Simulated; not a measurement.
# Li3Si2N: what a guessed cell relaxes into

Aim: relax a trial structure of Li3Si2N and see where it ends.

Computed with an electronic-structure code (DFT PBE, scalar-relativistic, plane waves, PAW, unless a step's input says otherwise).

**1. Starting point**

The structure is hexagonal, space group P6/mmm (No. 191). The conventional cell has a = 3.537 Å, b = 3.537 Å, c = 4.623 Å, α = 90.00°, β = 90.00°, γ = 120.00°. Li (site symmetry mmm) has 2 Si at 1.02 Å as nearest neighbours. Si (site symmetry -6m2) is surrounded by 3 Li at 1.02 Å. N (site symmetry 6/mmm) is surrounded by 6 Li at 1.77 Å.

As a file:

```cif
data_structure
_symmetry_space_group_name_H-M 'P 1'
_symmetry_Int_Tables_number 1
_cell_length_a 3.5369
_cell_length_b 3.5369
_cell_length_c 4.6233
_cell_angle_alpha 90.000
_cell_angle_beta 90.000
_cell_angle_gamma 120.000
_cell_volume 50.09
loop_
_atom_site_label
_atom_site_type_symbol
_atom_site_fract_x
_atom_site_fract_y
_atom_site_fract_z
_atom_site_occupancy
Li1 Li 0.50000 0.00000 0.00000 1
Li2 Li 0.00000 0.50000 0.00000 1
Li3 Li 0.50000 0.50000 0.00000 1
Si1 Si 0.33333 0.66667 0.00000 1
Si2 Si 0.66667 0.33333 0.00000 1
N1 N 0.00000 0.00000 0.00000 1
```

Recipe of the guess: random cell by space group and Wyckoff sites (P6/mmm, No. 191). The dimensions are guesses.

**2. The guess as it stands, on a coarse mesh**

Contents of input.yaml:

```yaml
crystal:
  lattice:
    - [3.53692728, 0.0, 0.0]
    - [-1.76846364, 3.06306888, 0.0]
    - [0.0, 0.0, 4.6233329]
  atoms:
    - { symbol: Li, position: [0.5, 0.0, 0.0] }
    - { symbol: Li, position: [0.0, 0.5, 0.0] }
    - { symbol: Li, position: [0.5, 0.5, 0.0] }
    - { symbol: Si, position: [0.33333333, 0.66666667, 0.0] }
    - { symbol: Si, position: [0.66666667, 0.33333333, 0.0] }
    - { symbol: "N", position: [0.0, 0.0, 0.0] }
basis:
  ecutwfc: 420
kpoints:
  mp_grid: { grid: [6, 6, 4] }
hamiltonian:
  xc: pbe
scf:
  occupations: { method: gaussian, width: 0.1 }
  lower_state_search: "off"
output:
  forces: true
  stress: true
  eigenvalues: true
```

Launch:

```bash
dft run input.yaml --threads 1 --pin off --max-ram 2560MiB --backend cpu --events-out ev --progress --plain --runs-dir out
```

Log, cut to the lines that bear on the results:

```text
[...]
SCF converged after 11 iterations
Free energy (F): -2160.512866 eV
[...]
E sigma→0 (E₀):  -2160.509589 eV
Entropy (-TS):   -0.006555 eV (-1.093 meV/atom)
Fermi energy:    8.841856 eV
[...]
--- Forces (eV/Å), atoms counted from 1 ---
  atom   1  Li     0.00000000     0.00000000     0.00000000
  atom   2  Li    -0.00000000    -0.00000000     0.00000000
  atom   3  Li     0.00000000     0.00000000     0.00000000
  atom   4  Si    -0.00000000     0.00000000     0.00000000
  atom   5  Si    -0.00000000    -0.00000000     0.00000000
  atom   6  N      0.00000000    -0.00000000     0.00000000
[...]
--- Stress (GPa, compression-positive) ---
      513.501124       0.000000       0.000000
        0.000000     513.501124       0.000000
        0.000000       0.000000       0.311037
  P = ⅓ Tr σ = 342.4378 GPa (3424.378 kbar)
--- Band table (eV; the first three rows and the last of 21) ---
  k-point 0: bands = ["-57.8444", "-56.0028", "-56.0028", "-9.7278", "-3.7319", "-3.7319", "-1.1861", "4.8171", "5.0059", "8.0581", "10.2607", "10.2607", "13.2586", "13.2586", "13.9108", "14.4826", "16.6106"]
[...]
```

It took 1.1 s on 1 thread of AMD EPYC 9R45 (Zen 5), shared host; peak memory 0.37 GiB.

From the probe: pressure 342.4 GPa, largest force 0.00 eV/Å, gap on this mesh none (metal). A cheap, loose relaxation comes first.

**3. Spin check on a coarse mesh**

input.yaml: that of step 2 with these lines changed.

```diff
@@ -11,3 +11,3 @@
     - { symbol: Si, position: [0.66666667, 0.33333333, 0.0] }
-    - { symbol: "N", position: [0.0, 0.0, 0.0] }
+    - { symbol: "N", position: [0.0, 0.0, 0.0], spin: 1.0 }
 basis:
@@ -25 +25,4 @@
   eigenvalues: true
+  populations: true
+magnetization:
+  spin_polarized: true
```

Launch:

```bash
dft run input.yaml --threads 1 --pin off --max-ram 2560MiB --backend cpu --events-out ev --progress --plain --runs-dir out
```

Log, cut to the lines that bear on the results:

```text
[...]
SCF converged after 17 iterations
Magnetization: -0.0000 μB (11.0000 up, 11.0000 down)
Absolute magnetization: 0.0000 μB (∫|ρ↑−ρ↓|, with the PAW one-centre terms)
Spin contamination: 0.0000 ħ² per cell (⟨S²⟩ above its minimum at these occupations)
[...]
--- Löwdin populations: 6 sites ---
  site symbol       q [e]    m [muB]
     0     Li      1.9653    -0.0000
     1     Li      1.9653    -0.0000
     2     Li      1.9653    -0.0000
     3     Si      4.4034    -0.0000
     4     Si      4.4034    -0.0000
     5      N      5.9641     0.0000
  spilling = 0.060597 (of n_electrons = 22.000000)
```

It took 1.8 s on 1 thread of AMD EPYC 9R45 (Zen 5), shared host; peak memory 0.38 GiB.

Per atom:

```csv
atom,Löwdin electrons
Li1,1.97
Li2,1.97
Li3,1.97
Si4,4.40
Si5,4.40
N6,5.96
```

The Löwdin counts miss 1.33 of the 22 electrons, which the atomic orbitals do not span, so they are no charges.

The same cell is solved with trial moments on N. The largest site moment that stays is 0.00 μB and the cell's total 0.00 μB. The workflow keeps spin only above 0.25 μB on a site, so the next run goes without spin.

**4. A loose first relaxation**

input.yaml: that of step 3 with these lines changed.

```diff
@@ -11,3 +11,3 @@
     - { symbol: Si, position: [0.66666667, 0.33333333, 0.0] }
-    - { symbol: "N", position: [0.0, 0.0, 0.0], spin: 1.0 }
+    - { symbol: "N", position: [0.0, 0.0, 0.0] }
 basis:
@@ -25,4 +25,6 @@
   eigenvalues: true
-  populations: true
-magnetization:
-  spin_polarized: true
+relax:
+  adjacent_minimum: "off"
+  f_tol: 0.04
+  max_steps: 70
+  cell: { stress_tol: 0.4 }
```

Launch:

```bash
dft run input.yaml --threads 1 --pin off --max-ram 2560MiB --backend cpu --events-out ev --progress --plain --runs-dir out
```

Log:

```text
Warning: RAYON_NUM_THREADS=1 ignored (pool sized by the plan → 1); use --threads N
Engine: dft, x86_64-unknown-linux-gnu
Pseudopotentials: kind: paw
Pseudopotential: Li, paw, valence charge 3, recommended cutoff 420 eV (normal), Li.paw
Pseudopotential: Si, paw, valence charge 4, recommended cutoff 420 eV (normal), Si.paw
Pseudopotential: N, paw, valence charge 5, recommended cutoff 420 eV (normal), N.paw
Functional definition: PBE
  parameter kappa = 0.804
  parameter beta = 0.06672455060314922
  exchange = pbe_x(kappa = kappa, mu = beta*pi^2/3)
  correlation = pbe_c(beta = beta)
Crystal: 6 atoms, lattice volume = 50.089 Å³
Basis set: ecut = 420 eV, 981 PW (Γ), exchange–correlation on 48×48×64 points (8 copies of the dense FFT grid, shifted against one another)
Bands: 17, of which v1, the nominal top of the filled ones, is band 11 counted from 1 (10 counted from 0)
Symmetry: 24 space group operations
Space group: P6/mmm (ITA 191), of the structure as read, at distance tolerance 3.7e-5 Å
k-points: 21 of 144
Non-local potential: Li, projectors of the file, l = 0: 3, l = 1: 2, l = 2: 1
Non-local potential: Si, projectors of the file, l = 0: 2, l = 1: 2, l = 2: 2
Non-local potential: N, projectors of the file, l = 0: 2, l = 1: 2, l = 2: 1
PAW form: soft (Blöchl's): semilocal exchange-correlation on the pseudo side does not see the compensation charge
PAW one-centre angular grid: Li, 110 points (default); XC on 64 Gauss nodes
PAW one-centre angular grid: Si, 110 points (default); XC on 64 Gauss nodes
PAW one-centre angular grid: N, 110 points (default); XC on 64 Gauss nodes
Initial density: superposition of atomic densities (neutral atoms: chi_scale 0, normalization atom), corrected by the library's trained network
Initial wavefunctions: pseudopotential atomic-orbital guess
Functional: x = pbe(κ = 0.804, μ = 0.2195149727645171), c = pbe(β = 0.06672455060314922)
SCF iter   1: F=—  HF=-9877.402874 eV  |F-HF|=—  |Δ(HF+E_count)|=         —  Δρ=3.81e0  dr2=9.94e3  ethr=1.77e-3  ⟨swp⟩=32.1  Hψ=8500  notcnv=0  defer=33
preconditioner: auto → LDOS  [metal: Δε(μ)=0.002 eV  Ē_g=21.875 eV  σ=0.100 eV  W_gap=0.01  n_scr=8 (ndim 8)  ℏωp=19.6 eV  f_vac=0.455  D(μ)=19.26/eV (n_scr^D=492)  β→1.0]
SCF iter   2: F=—  HF=-2737.257441 eV  |F-HF|=—  |Δ(HF+E_count)|=    7.14e3  Δρ=2.62e0  dr2=9.42e2  ethr=1.77e-3  ⟨swp⟩=19.0  Hψ=5470  notcnv=0  defer=25
SCF iter   3: F=—  HF=-2241.547094 eV  |F-HF|=—  |Δ(HF+E_count)|=    4.96e2  Δρ=6.64e-1  dr2=2.28e2  ethr=1.77e-3  ⟨swp⟩=13.2  Hψ=3437  notcnv=0  defer=41
SCF iter   4: F=—  HF=-2160.861255 eV  |F-HF|=—  |Δ(HF+E_count)|=    8.07e1  Δρ=1.55e-1  dr2=9.32e0  ethr=1.77e-3  ⟨swp⟩=10.5  Hψ=2169  notcnv=0  defer=40
SCF iter   5: F=—  HF=-2160.853547 eV  |F-HF|=—  |Δ(HF+E_count)|=   7.71e-3  Δρ=7.64e-2  dr2=2.61e0  ethr=1.77e-3  ⟨swp⟩=9.7  Hψ=1736  notcnv=0  defer=40
SCF iter   6: F=—  HF=-2160.490946 eV  |F-HF|=—  |Δ(HF+E_count)|=   3.63e-1  Δρ=1.85e-2  dr2=9.41e-2  ethr=1.77e-3  ⟨swp⟩=7.9  Hψ=1341  notcnv=0  defer=36
SCF iter   7: F=—  HF=-2160.508681 eV  |F-HF|=—  |Δ(HF+E_count)|=   1.77e-2  Δρ=7.22e-3  dr2=1.23e-2  ethr=4.28e-4  ⟨swp⟩=5.4  Hψ=805  notcnv=0  defer=29
SCF iter   8: F=—  HF=-2160.513248 eV  |F-HF|=—  |Δ(HF+E_count)|=   4.57e-3  Δρ=1.82e-3  dr2=1.29e-3  ethr=5.57e-5  ⟨swp⟩=3.9  Hψ=631  notcnv=0  defer=26
SCF iter   9: F=—  HF=-2160.513111 eV  |F-HF|=—  |Δ(HF+E_count)|=   1.37e-4  Δρ=3.68e-4  dr2=5.05e-5  ethr=5.88e-6  ⟨swp⟩=2.2  Hψ=494  notcnv=0  defer=25
SCF iter  10: F=—  HF=-2160.512866 eV  |F-HF|=—  |Δ(HF+E_count)|=   2.44e-4  Δρ=6.58e-5  dr2=1.16e-6  ethr=2.29e-7  ⟨swp⟩=2.5  Hψ=586  notcnv=0  defer=25
SCF iter  11: F=-2160.512866 eV  HF=-2160.512866 eV  |F-HF|=4.99e-10  |Δ(HF+E_count)|=   2.10e-7  Δρ=6.70e-6  dr2=1.06e-8  ethr=4.55e-10  ⟨swp⟩=21.1  Hψ=4358  notcnv=0
SCF 1 converged in 11 iterations: F = -2160.512866 eV  dr2 = 1.06e-8
relax step   1: F+E_penalty+E_count = -2160.51286611 eV  Δ(F+E_penalty+E_count) = +0.000e0 eV  max|allowed force component| = 5.921e-16 eV/Å  Δτ_max = 0.0000 Å  P = +342.438 GPa  Ω = 50.089 Å³  (11 SCF iters, dr2 threshold 1.00e-7 eV, accepted)
[... from here on, the SCF cycles and remarks between the steps are left out, and one step in 2 is shown ...]
relax step   2: F+E_penalty+E_count = -2174.76115012 eV  Δ(F+E_penalty+E_count) = -1.425e1 eV  max|allowed force component| = 8.635e-17 eV/Å  Δτ_max = 0.0000 Å  P = +271.473 GPa  Ω = 55.095 Å³  energy of the carried Pulay correction = -1.430e-2 eV  (7 SCF iters, dr2 threshold 6.00e-7 eV, accepted)
relax step   4: F+E_penalty+E_count = -2197.15433897 eV  Δ(F+E_penalty+E_count) = -1.039e1 eV  max|allowed force component| = 2.313e-16 eV/Å  Δτ_max = 0.0000 Å  P = +179.497 GPa  Ω = 65.194 Å³  energy of the carried Pulay correction = -3.849e-2 eV  (7 SCF iters, dr2 threshold 6.00e-7 eV, accepted)
relax step   6: F+E_penalty+E_count = -2213.27822002 eV  Δ(F+E_penalty+E_count) = -7.512e0 eV  max|allowed force component| = 1.156e-17 eV/Å  Δτ_max = 0.0000 Å  P = +125.885 GPa  Ω = 72.962 Å³  energy of the carried Pulay correction = -5.203e-2 eV  (7 SCF iters, dr2 threshold 6.00e-7 eV, accepted)
relax step   8: F+E_penalty+E_count = -2224.60730066 eV  Δ(F+E_penalty+E_count) = -5.150e0 eV  max|allowed force component| = 5.551e-17 eV/Å  Δτ_max = 0.0000 Å  P = +81.121 GPa  Ω = 84.673 Å³  energy of the carried Pulay correction = -7.201e-2 eV  (7 SCF iters, dr2 threshold 6.00e-7 eV, accepted)
relax step  10: F+E_penalty+E_count = -2232.44086061 eV  Δ(F+E_penalty+E_count) = -3.554e0 eV  max|allowed force component| = 7.093e-17 eV/Å  Δτ_max = 0.0000 Å  P = +51.416 GPa  Ω = 96.986 Å³  energy of the carried Pulay correction = -8.901e-2 eV  (7 SCF iters, dr2 threshold 6.00e-7 eV, accepted)
relax step  12: F+E_penalty+E_count = -2237.66713347 eV  Δ(F+E_penalty+E_count) = -2.335e0 eV  max|allowed force component| = 7.401e-17 eV/Å  Δτ_max = 0.0000 Å  P = +30.322 GPa  Ω = 109.088 Å³  energy of the carried Pulay correction = -1.022e-1 eV  (7 SCF iters, dr2 threshold 6.00e-7 eV, accepted)
relax step  14: F+E_penalty+E_count = -2241.02216817 eV  Δ(F+E_penalty+E_count) = -1.502e0 eV  max|allowed force component| = 7.401e-17 eV/Å  Δτ_max = 0.0000 Å  P = +15.714 GPa  Ω = 119.072 Å³  energy of the carried Pulay correction = -1.098e-1 eV  (8 SCF iters, dr2 threshold 6.00e-7 eV, accepted)
relax step  16: F+E_penalty+E_count = -2243.33389189 eV  Δ(F+E_penalty+E_count) = -1.005e0 eV  max|allowed force component| = 1.480e-16 eV/Å  Δτ_max = 0.0000 Å  P = +6.912 GPa  Ω = 118.820 Å³  energy of the carried Pulay correction = -1.032e-1 eV  (11 SCF iters, dr2 threshold 6.00e-7 eV, accepted)
relax step  18: F+E_penalty+E_count = -2244.77392525 eV  Δ(F+E_penalty+E_count) = -6.865e-1 eV  max|allowed force component| = 1.789e-16 eV/Å  Δτ_max = 0.0000 Å  P = +3.025 GPa  Ω = 109.970 Å³  energy of the carried Pulay correction = -8.772e-2 eV  (10 SCF iters, dr2 threshold 6.00e-7 eV, accepted)
relax step  20: F+E_penalty+E_count = -2246.51002998 eV  Δ(F+E_penalty+E_count) = -9.919e-1 eV  max|allowed force component| = 2.961e-16 eV/Å  Δτ_max = 0.0000 Å  P = -0.136 GPa  Ω = 97.507 Å³  energy of the carried Pulay correction = -6.672e-2 eV  (7 SCF iters, dr2 threshold 6.00e-7 eV, accepted)
relax step  22: F+E_penalty+E_count = -2248.63958266 eV  Δ(F+E_penalty+E_count) = -1.011e0 eV  max|allowed force component| = 3.701e-17 eV/Å  Δτ_max = 0.0000 Å  P = +5.994 GPa  Ω = 83.327 Å³  energy of the carried Pulay correction = -4.010e-2 eV  (8 SCF iters, dr2 threshold 6.00e-7 eV, accepted)
relax step  24: F+E_penalty+E_count = -2248.82509949 eV  Δ(F+E_penalty+E_count) = -1.855e-1 eV  max|allowed force component| = 3.701e-17 eV/Å  Δτ_max = 0.0000 Å  P = +3.679 GPa  Ω = 84.053 Å³  energy of the carried Pulay correction = -4.015e-2 eV  (9 SCF iters, accepted)
relax step  26: F+E_penalty+E_count = -2248.87946525 eV  Δ(F+E_penalty+E_count) = -2.223e-5 eV  max|allowed force component| = 2.776e-17 eV/Å  Δτ_max = 0.0000 Å  P = -0.001 GPa  Ω = 85.954 Å³  energy of the carried Pulay correction = -4.222e-2 eV  (6 SCF iters, dr2 threshold 4.36e-7 eV, accepted)
relax step  28: F+E_penalty+E_count = -2258.66413070 eV  Δ(F+E_penalty+E_count) = -1.230e0 eV  max|allowed force component| = 1.850e-17 eV/Å  Δτ_max = 0.0000 Å  P = +24.228 GPa  Ω = 90.569 Å³  energy of the carried Pulay correction = -4.020e-3 eV  (10 SCF iters, dr2 threshold 6.00e-7 eV, accepted)
relax step  30: F+E_penalty+E_count = -2260.49862918 eV  Δ(F+E_penalty+E_count) = -8.180e-1 eV  max|allowed force component| = 1.850e-17 eV/Å  Δτ_max = 0.0000 Å  P = +16.040 GPa  Ω = 99.601 Å³  energy of the carried Pulay correction = -1.661e-2 eV  (10 SCF iters, dr2 threshold 6.00e-7 eV, accepted)
relax step  32: F+E_penalty+E_count = -2261.67907059 eV  Δ(F+E_penalty+E_count) = -5.159e-1 eV  max|allowed force component| = 2.274e-17 eV/Å  Δτ_max = 0.0000 Å  P = +9.173 GPa  Ω = 110.232 Å³  energy of the carried Pulay correction = -3.107e-2 eV  (10 SCF iters, dr2 threshold 6.00e-7 eV, accepted)
relax step  34: F+E_penalty+E_count = -2262.32639956 eV  Δ(F+E_penalty+E_count) = -2.639e-1 eV  max|allowed force component| = 1.619e-17 eV/Å  Δτ_max = 0.0000 Å  P = +4.113 GPa  Ω = 121.447 Å³  energy of the carried Pulay correction = -4.404e-2 eV  (11 SCF iters, dr2 threshold 6.00e-7 eV, accepted)
relax step  36: F+E_penalty+E_count = -2262.53890250 eV  Δ(F+E_penalty+E_count) = -5.693e-2 eV  max|allowed force component| = 9.252e-18 eV/Å  Δτ_max = 0.0000 Å  P = +0.293 GPa  Ω = 133.311 Å³  energy of the carried Pulay correction = -5.580e-2 eV  (13 SCF iters, dr2 threshold 6.00e-7 eV, accepted)
relax step  38: F+E_penalty+E_count = -2262.90416625 eV  Δ(F+E_penalty+E_count) = -3.648e-1 eV  max|allowed force component| = 5.590e-18 eV/Å  Δτ_max = 0.0000 Å  P = +1.981 GPa  Ω = 134.346 Å³  stress off target by 2.87e0 GPa  SCF on the basis re-selected at this cell (its energy is not comparable with the rows above)  (9 SCF iters)
relax step  40: F+E_penalty+E_count = -2262.98149672 eV  Δ(F+E_penalty+E_count) = -9.861e-3 eV  max|allowed force component| = 1.253e-17 eV/Å  Δτ_max = 0.0000 Å  P = -0.137 GPa  Ω = 147.072 Å³  energy of the carried Pulay correction = -8.954e-3 eV  (12 SCF iters, dr2 threshold 6.00e-7 eV, accepted)
relax step  42: F+E_penalty+E_count = -2262.99308610 eV  Δ(F+E_penalty+E_count) = -8.817e-3 eV  max|allowed force component| = 1.253e-17 eV/Å  Δτ_max = 0.0000 Å  P = -0.005 GPa  Ω = 145.898 Å³  stress off target by 4.91e-2 GPa  SCF on the basis re-selected at this cell (its energy is not comparable with the rows above)  (6 SCF iters)
[... 1 line left out ...]
SCF converged after 6 iterations
Free energy (F): -2262.993086 eV
Harris-Foulkes:  -2262.993086 eV  (|F-HF|=7.73e-10)
Internal energy: -2262.940562 eV  (E = F + TS)
E sigma→0 (E₀):  -2262.966824 eV
Entropy (-TS):   -0.052524 eV (-8.754 meV/atom)
Fermi energy:    0.167749 eV
--- Per-component energies (eV) ---
  E_band       = -330.897908
  E_kinetic    = 258.996815
  E_local      = -890.629782  (includes V_loc(G=0)·N_el)
  E_nonlocal   = 1.404568
  E_hartree    = 280.295610
  E_xc         = -196.276929
  E_vxc        = -202.370153  (∫ρ·V_xc dr)
  E_paw        = -1213.190255  (= ΣΔE_a)
  E_vpaw       = -58.890435  (= ΣTr[D̂ρ^β])
  E_aug_tail   = 0.000125  (compensation charges beyond the density's cutoff)
  E_ewald      = -503.540713
  E_smearing   = -0.052524  (= −TS)
  E_closure    = 0.000000  (closes the sum)
  Σ components = -2262.993086   (vs F -2262.993086, Δ=0.00e0)
--- Forces (eV/Å), atoms counted from 1 ---
  atom   1  Li     0.00000000    -0.00000000     0.00000000
  atom   2  Li     0.00000000     0.00000000     0.00000000
  atom   3  Li     0.00000000     0.00000000     0.00000000
  atom   4  Si     0.00000000    -0.00000000     0.00000000
  atom   5  Si     0.00000000     0.00000000     0.00000000
  atom   6  N     -0.00000000    -0.00000000     0.00000000
  max |Σ_I F_I| component: 3.47e-18 eV/Å
--- Stress (GPa, compression-positive) ---
        0.016897       0.000000       0.000000
        0.000000       0.016897       0.000000
        0.000000       0.000000      -0.049059
  P = ⅓ Tr σ = -0.0051 GPa (-0.051 kbar)
--- Band table (eV; the first three rows and the last of 21) ---
  k-point 0: bands = ["-45.8841", "-45.8839", "-45.8839", "-12.6119", "-8.4946", "-8.4887", "-1.8411", "-1.8411", "-1.7140", "-1.7140", "-0.7592", "-0.7592", "2.6075", "3.2584", "3.2584", "3.3485", "5.3135"]
  k-point 1: bands = ["-45.8347", "-45.8345", "-45.8345", "-11.6473", "-6.8612", "-6.8205", "-0.4229", "-0.4229", "-0.2303", "-0.2303", "0.1825", "0.1825", "0.2728", "3.6853", "4.8838", "4.8838", "5.0187"]
  k-point 2: bands = ["-45.7850", "-45.7849", "-45.7849", "-10.2376", "-2.7631", "-2.6954", "-2.4161", "-1.4899", "-1.3144", "0.9575", "0.9575", "3.0172", "3.0172", "3.7195", "3.7195", "4.1564", "4.1564"]
  k-point 20: bands = ["-45.7850", "-45.7850", "-45.7849", "-10.2376", "-2.7339", "-2.5794", "-2.5794", "-1.4050", "-1.4050", "0.9605", "0.9605", "2.9956", "3.7775", "3.7775", "3.8484", "3.9337", "3.9337"]
--- Relaxed structure (39 steps of the walk, 38 accepted, 3 SCFs on fresh bases) ---
  F+E_penalty+E_count = -2262.99308610 eV   max|allowed force component| = 1.253e-17 eV/Å   (the final SCF, on the basis selected at the relaxed cell)
  cell:  # Å, volume = 145.8980 Å³
    - [8.54059982878686, 0.0, 0.0]
    - [-4.27029991439343, 7.396376415286446, 0.0]
    - [0.0, 0.0, 2.309627037254961]
  atoms:
    - { symbol: Li, position: [0.5, 3.0056791842069705e-35, 0.0] }
    - { symbol: Li, position: [0.0, 0.5, 0.0] }
    - { symbol: Li, position: [0.5, 0.5, 0.0] }
    - { symbol: Si, position: [0.3333333333333333, 0.6666666666666666, 0.0] }
    - { symbol: Si, position: [0.6666666666666666, 0.3333333333333333, 0.0] }
    - { symbol: N, position: [-2.610997972793535e-34, -3.6807236270718006e-34, 0.0] }
```

It took 29 s on 1 thread of AMD EPYC 9R45 (Zen 5), shared host; peak memory 0.47 GiB.

Step by step:

| step | energy from step 1 (eV/cell) | largest force component (eV/Å) | pressure (GPa) | volume (Å³) |
| --- | --- | --- | --- | --- |
| 1 | 0.0000 | 0.0000 | 342.44 | 50.09 |
| 2 | -14.2483 | 0.0000 | 271.47 | 55.10 |
| 3 | -26.2500 | 0.0000 | 220.28 | 60.34 |
| 4 | -36.6415 | 0.0000 | 179.50 | 65.19 |
| 5 | -45.2534 | 0.0000 | 147.18 | 70.84 |
| 6 | -52.7654 | 0.0000 | 125.88 | 72.96 |
| 7 | -58.9440 | 0.0000 | 101.31 | 78.72 |
| 8 | -64.0944 | 0.0000 | 81.12 | 84.67 |
| 9 | -68.3742 | 0.0000 | 64.81 | 90.79 |
| 10 | -71.9280 | 0.0000 | 51.42 | 96.99 |
| 11 | -74.8193 | 0.0000 | 40.06 | 103.06 |
| 12 | -77.1543 | 0.0000 | 30.32 | 109.09 |
| 13 | -79.0068 | 0.0000 | 22.30 | 114.72 |
| 14 | -80.5093 | 0.0000 | 15.71 | 119.07 |
| 15 | -81.8161 | 0.0000 | 10.43 | 120.55 |
| 16 | -82.8210 | 0.0000 | 6.91 | 118.82 |
| 17 | -83.5745 | 0.0000 | 4.67 | 115.03 |
| 18 | -84.2611 | 0.0000 | 3.02 | 109.97 |
| 19 | -85.0053 | 0.0000 | 1.65 | 104.05 |
| 20 | -85.9972 | 0.0000 | -0.14 | 97.51 |
| 21 | -87.1162 | 0.0000 | 1.25 | 90.41 |
| 22 | -88.1267 | 0.0000 | 5.99 | 83.33 |
| 23 | -88.1078 | 0.0000 | 6.93 | 81.51 |
| 24 | -88.3122 | 0.0000 | 3.68 | 84.05 |
| 25 | -88.3666 | 0.0000 | 0.26 | 85.80 |
| 26 | -88.3666 | 0.0000 | 0.00 | 85.95 |
| 27 | -96.9208 | 0.0000 | 29.73 | 85.95 |
| 28 | -98.1513 | 0.0000 | 24.23 | 90.57 |
| 29 | -99.1677 | 0.0000 | 19.49 | 95.41 |
| 30 | -99.9858 | 0.0000 | 16.04 | 99.60 |
| 31 | -100.6503 | 0.0000 | 12.38 | 104.79 |
| 32 | -101.1662 | 0.0000 | 9.17 | 110.23 |
| 33 | -101.5497 | 0.0000 | 6.46 | 115.75 |
| 34 | -101.8135 | 0.0000 | 4.11 | 121.45 |
| 35 | -101.9691 | 0.0000 | 2.08 | 127.29 |
| 36 | -102.0260 | 0.0000 | 0.29 | 133.31 |
| 37 | -102.0265 | 0.0000 | 0.02 | 134.35 |
| 38 | -102.3913 | 0.0000 | 1.98 | 134.35 |
| 39 | -102.4588 | 0.0000 | 0.61 | 141.30 |
| 40 | -102.4686 | 0.0000 | -0.14 | 147.07 |
| 41 | -102.4714 | 0.0000 | -0.02 | 145.90 |
| 42 | -102.4802 | 0.0000 | -0.01 | 145.90 |

Step 1 is the start. Steps 27, 38, 42 each repeat the geometry before them on a plane-wave basis chosen anew, so the energy can jump there without any move. Step 23 was tried and not accepted.

|  | before | after | change |
| --- | --- | --- | --- |
| a (Å) | 3.537 | 8.541 | +141.5 % |
| b (Å) | 3.537 | 8.541 | +141.5 % |
| c (Å) | 4.623 | 2.310 | -50.0 % |
| volume (Å³/atom) | 8.35 | 24.32 | +191.3 % |
| shortest distance (Å) | 1.021 | 2.310 | +126.2 % |
| space group (0.01 Å) | P6/mmm | P6/mmm | same |

Forces and stress were held to the start's 24 operations: a distortion of lower symmetry was not tested.

(Part 1 of 4 ends here.)
